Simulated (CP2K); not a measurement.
# C2H7AlO (SMILES CC[O][AlH2]): GFN0-xTB

What is the energy difference between two shapes of C2H7AlO at GFN0-xTB? 

The results are computed with CP2K 2026.2.

### 1 The molecule

The species is C2H7AlO (11 atoms), meant as a singlet with charge 0. As SMILES, `CC[O][AlH2]`. The shape is that of a PBE0-D4/def2-TZVP optimisation. This is one conformer, not always the lowest.

Bond lengths: C1–C2 1.512 Å, C2–O3 1.403 Å, O3–Al4 1.687 Å, C1–H5 1.092 Å, C1–H6 1.093 Å, C1–H7 1.093 Å, C2–H8 1.097 Å, C2–H9 1.100 Å, Al4–H10 1.585 Å, Al4–H11 1.577 Å. Some angles: C1–C2–O3 111.0°, C2–O3–Al4 133.7°, C1–C2–H8 109.6°, C1–C2–H9 109.8°, O3–C2–H8 108.4°, O3–C2–H9 111.0°, C2–C1–H5 110.4°, C2–C1–H6 110.6°, C2–C1–H7 110.8°, O3–Al4–H10 118.7°.

### 2 Energy and gradient at GFN0-xTB

Contents of qs.inp:

```
&GLOBAL
    PROJECT_NAME qs
    RUN_TYPE ENERGY_FORCE
    PRINT_LEVEL MEDIUM
&END GLOBAL

&FORCE_EVAL
    METHOD QS
    &DFT
        &QS
            METHOD XTB
            EPS_DEFAULT 1.0E-10
            &XTB
                GFN_TYPE 0
                CHECK_ATOMIC_CHARGES F
            &END XTB
        &END QS
        ! no periodic images
        &POISSON
            PERIODIC NONE
            POISSON_SOLVER ANALYTIC
        &END POISSON
        ! self-consistent field
        &SCF
            SCF_GUESS ATOMIC
            EPS_SCF 1.0E-06
            MAX_SCF 150
            ADDED_MOS 8
            &DIAGONALIZATION
                ALGORITHM STANDARD
            &END DIAGONALIZATION
            &MIXING
                METHOD DIRECT_P_MIXING
                ALPHA 0.4
            &END MIXING
            &SMEAR ON
                METHOD FERMI_DIRAC
                ELECTRONIC_TEMPERATURE [K] 300
            &END SMEAR
        &END SCF
        ! extra output
        &PRINT
            &MOMENTS
                PERIODIC F
                REFERENCE COM
                MAX_MOMENT 1
            &END MOMENTS
            &MO ON
                ENERGIES T
                OCCUPATION_NUMBERS T
                NDIGITS 6
                &EACH
                    QS_SCF 0
                &END EACH
                ADD_LAST NUMERIC
            &END MO
            &HIRSHFELD OFF
            &END HIRSHFELD
        &END PRINT
    &END DFT
    ! structure
    &SUBSYS
        &CELL
            ABC 12.9 12.6 11.4
            PERIODIC NONE
        &END CELL
        &COORD
            SCALED T
            C    0.37693023   0.61488889   0.51129825
            C    0.46801550   0.55480952   0.56191228
            O    0.49089922   0.46488889   0.49416667
            Al   0.59392248   0.42806349   0.41264912
            H    0.30924031   0.56318254   0.50478947
            H    0.35709302   0.68259524   0.56688596
            H    0.39495349   0.64461905   0.42356140
            H    0.44959690   0.52873810   0.65130702
            H    0.53563566   0.60763492   0.56833333
            H    0.69075969   0.50527778   0.40542982
            H    0.58561240   0.31740476   0.34869298
        &END COORD
    &END SUBSYS
    &PRINT
        &FORCES ON
        &END FORCES
    &END PRINT
&END FORCE_EVAL
```

Started as:

```bash
$ OMP_NUM_THREADS=1 cp2k.psmp -i qs.inp > qs.out 2>&1
```

The program printed:

```text
CP2K| version string:                                       CP2K version 2026.2
[...]
 GLOBAL| Method name                                                        CP2K
[...]
 GLOBAL| Run type                                                   ENERGY_FORCE
[...]
                             - Atoms:                                         11
[...]
                             - Spherical basis functions:                     35
[...]
 Number of electrons:                                                         24
[...]
  Fermi energy:                                                -0.28040776102603
[...]
 TB_DIPOLE| Moment [Debye]          0.47826666       0.45697512       0.03264619
 TB_DIPOLE| Derivative [a.u.]       0.00000000       0.00000000       0.00000000
[...]
 ENERGY| Total FORCE_EVAL ( QS ) energy [hartree]            -12.770545777396814
 FORCES| Atomic forces [hartree/bohr]
 FORCES|   Atom     x               y               z               |f|
 FORCES|      1 -1.90591344E-03  2.54397152E-03 -1.02997673E-03   3.34142922E-03
 FORCES|      2  5.23283261E-04  3.79023817E-05  6.80191653E-03   6.82212067E-03
 FORCES|      3  1.20248064E-02 -6.21057501E-03 -1.21672962E-02   1.81991843E-02
 FORCES|      4 -7.13460384E-03  4.23881699E-03  4.66766970E-03   9.52141176E-03
 FORCES|      5  1.46760413E-03 -3.24611589E-04  6.13330673E-04   1.62339431E-03
 FORCES|      6  9.23262255E-04 -1.98209882E-03 -7.35168643E-04   2.30685974E-03
 FORCES|      7  1.44965148E-03 -1.43051322E-03  8.04040621E-04   2.18959787E-03
 FORCES|      8 -2.61173436E-03  1.53564679E-03  8.18876320E-04   3.13845916E-03
 FORCES|      9 -1.18824784E-03  1.79404995E-03 -1.35545077E-03   2.54318599E-03
 FORCES|     10 -6.86102520E-03 -1.01417339E-02 -2.25532032E-03   1.24504981E-02
 FORCES|     11  3.31291712E-03  9.93914486E-03  3.83737883E-03   1.11573965E-02
 FORCES| Sum     8.50014503E-17  1.73472348E-17 -2.32886627E-16
 FORCES| Total atomic force                                       2.48520329E-16
[...]
```

It took 0.29 s on 1 thread of Arm Neoverse V1, shared host.

### 3 The distorted shape

Contents of mol.inp:

```
&GLOBAL
    PROJECT_NAME mol
    RUN_TYPE ENERGY_FORCE
    PRINT_LEVEL MEDIUM
&END

&FORCE_EVAL
    METHOD QS
    &DFT
        CHARGE 0
        MULTIPLICITY 1
        &QS
            METHOD XTB
            EPS_DEFAULT 1.0E-10
            &XTB
                GFN_TYPE 0
                CHECK_ATOMIC_CHARGES F
            &END
        &END
        &POISSON
            PERIODIC NONE
            POISSON_SOLVER ANALYTIC
        &END
        ! self-consistent field
        &SCF
            SCF_GUESS ATOMIC
            EPS_SCF 1.0E-06
            MAX_SCF 150
            ADDED_MOS 8
            &DIAGONALIZATION
                ALGORITHM STANDARD
            &END
            &MIXING
                METHOD DIRECT_P_MIXING
                ALPHA 0.4
            &END
            &SMEAR ON
                METHOD FERMI_DIRAC
                ELECTRONIC_TEMPERATURE [K] 300
            &END
        &END
        &PRINT
            &MOMENTS
                PERIODIC F
                REFERENCE COM
                MAX_MOMENT 1
            &END
            &MO ON
                ENERGIES T
                OCCUPATION_NUMBERS T
                NDIGITS 6
                &EACH
                    QS_SCF 0
                &END
                ADD_LAST NUMERIC
            &END
            &HIRSHFELD OFF
            &END
        &END
    &END
    &SUBSYS
        ! vacuum box
        &CELL
            ABC [angstrom] 12.8 12.6 11.5
            PERIODIC NONE
        &END
        &COORD
            SCALED T
            C    0.37683145   0.62447095   0.50819787
            C    0.46866996   0.56049690   0.55931083
            O    0.49554535   0.46649881   0.49414430
            Al   0.59562168   0.43659889   0.41192717
            H    0.31067902   0.57139857   0.50050535
            H    0.36164668   0.68339698   0.56252378
            H    0.39178676   0.64460619   0.42925187
            H    0.44789535   0.54063817   0.65353970
            H    0.53705613   0.60696381   0.56545343
            H    0.68932098   0.50916135   0.40545057
            H    0.58873184   0.31660302   0.34646030
        &END
    &END
    &PRINT
        &FORCES ON
        &END
    &END
&END
```

Started as:

```bash
$ OMP_NUM_THREADS=1 cp2k.psmp -i mol.inp > mol.out 2>&1
```

The program printed:

```text
CP2K| version string:                                       CP2K version 2026.2
[...]
 GLOBAL| Method name                                                        CP2K
[...]
 GLOBAL| Run type                                                   ENERGY_FORCE
[...]
                             - Atoms:                                         11
[...]
                             - Spherical basis functions:                     35
[...]
 Number of electrons:                                                         24
[...]
  Fermi energy:                                                -0.28000766372240
[...]
 TB_DIPOLE| Moment [Debye]          0.31804002       1.48547921       0.05739341
 TB_DIPOLE| Derivative [a.u.]       0.00000000       0.00000000       0.00000000
[...]
 ENERGY| Total FORCE_EVAL ( QS ) energy [hartree]            -12.741075579939237
 FORCES| Atomic forces [hartree/bohr]
 FORCES|   Atom     x               y               z               |f|
 FORCES|      1  5.57942348E-03 -1.13619715E-01  5.98259641E-02   1.28529045E-01
 FORCES|      2 -2.10367058E-02 -3.22994720E-02  1.52577649E-02   4.14559800E-02
 FORCES|      3 -1.47009069E-02  1.92742575E-02  1.22582527E-02   2.71639177E-02
 FORCES|      4 -6.13901795E-03 -1.89513919E-02 -6.48853631E-03   2.09509880E-02
 FORCES|      5 -7.95534366E-03 -5.18040781E-03  7.24730749E-03   1.19435164E-02
 FORCES|      6 -1.92119842E-02  6.80848572E-02  5.21752599E-02   8.79028206E-02
 FORCES|      7  3.18840095E-02  4.20876133E-02 -1.18929248E-01   1.30123492E-01
 FORCES|      8  3.19156717E-03 -1.23628680E-03 -2.58626097E-02   2.60881024E-02
 FORCES|      9  2.04548414E-02  2.26827124E-02 -8.90986740E-04   3.05565023E-02
 FORCES|     10  4.45691679E-03 -2.14694156E-03 -3.90655899E-03   6.30354412E-03
 FORCES|     11  3.47720017E-03  2.13047742E-02  9.31339038E-03   2.35100737E-02
 FORCES| Sum    -1.56558794E-16  1.42247325E-16  1.21430643E-17
 FORCES| Total atomic force                                       2.11878294E-16
[...]
```

Run time: 0.28 s. Hardware: 1 thread of Arm Neoverse V1, shared host.

### 4 What came out

Level: GFN0-xTB.

```
                                                  quantity         value
                                 first shape: total energy  -12.77055 Eh
    first shape: dipole moment (from atomic charges alone)        0.66 D
                                  first shape: HOMO energy     -11.43 eV
                                  first shape: LUMO energy      -6.73 eV
                                first shape: HOMO–LUMO gap       4.70 eV
                            first shape: dispersion energy  -6.07 kJ/mol
                     first shape: largest force on an atom    0.936 eV/Å
                             distorted shape: total energy  -12.74108 Eh
distorted shape: dipole moment (from atomic charges alone)        1.52 D
                              distorted shape: HOMO energy     -11.46 eV
                              distorted shape: LUMO energy      -6.72 eV
                            distorted shape: HOMO–LUMO gap       4.74 eV
                        distorted shape: dispersion energy  -6.01 kJ/mol
                 distorted shape: largest force on an atom    6.691 eV/Å
                    energy change with the atoms displaced      0.802 eV
```

**Reading.** With the atoms displaced the energy rises by 0.80 eV (77.4 kJ/mol). The first shape isn't relaxed at this level, so the change isn't measured from a minimum. The largest force (first shape) is 0.94 eV/Å: the shape isn't a stationary point for this species at this level. The dipole (first shape) comes from point charges on the atoms alone, without atomic dipoles, so it is partial. The dipole (distorted shape) comes from point charges on the atoms alone, without atomic dipoles, so it is partial.
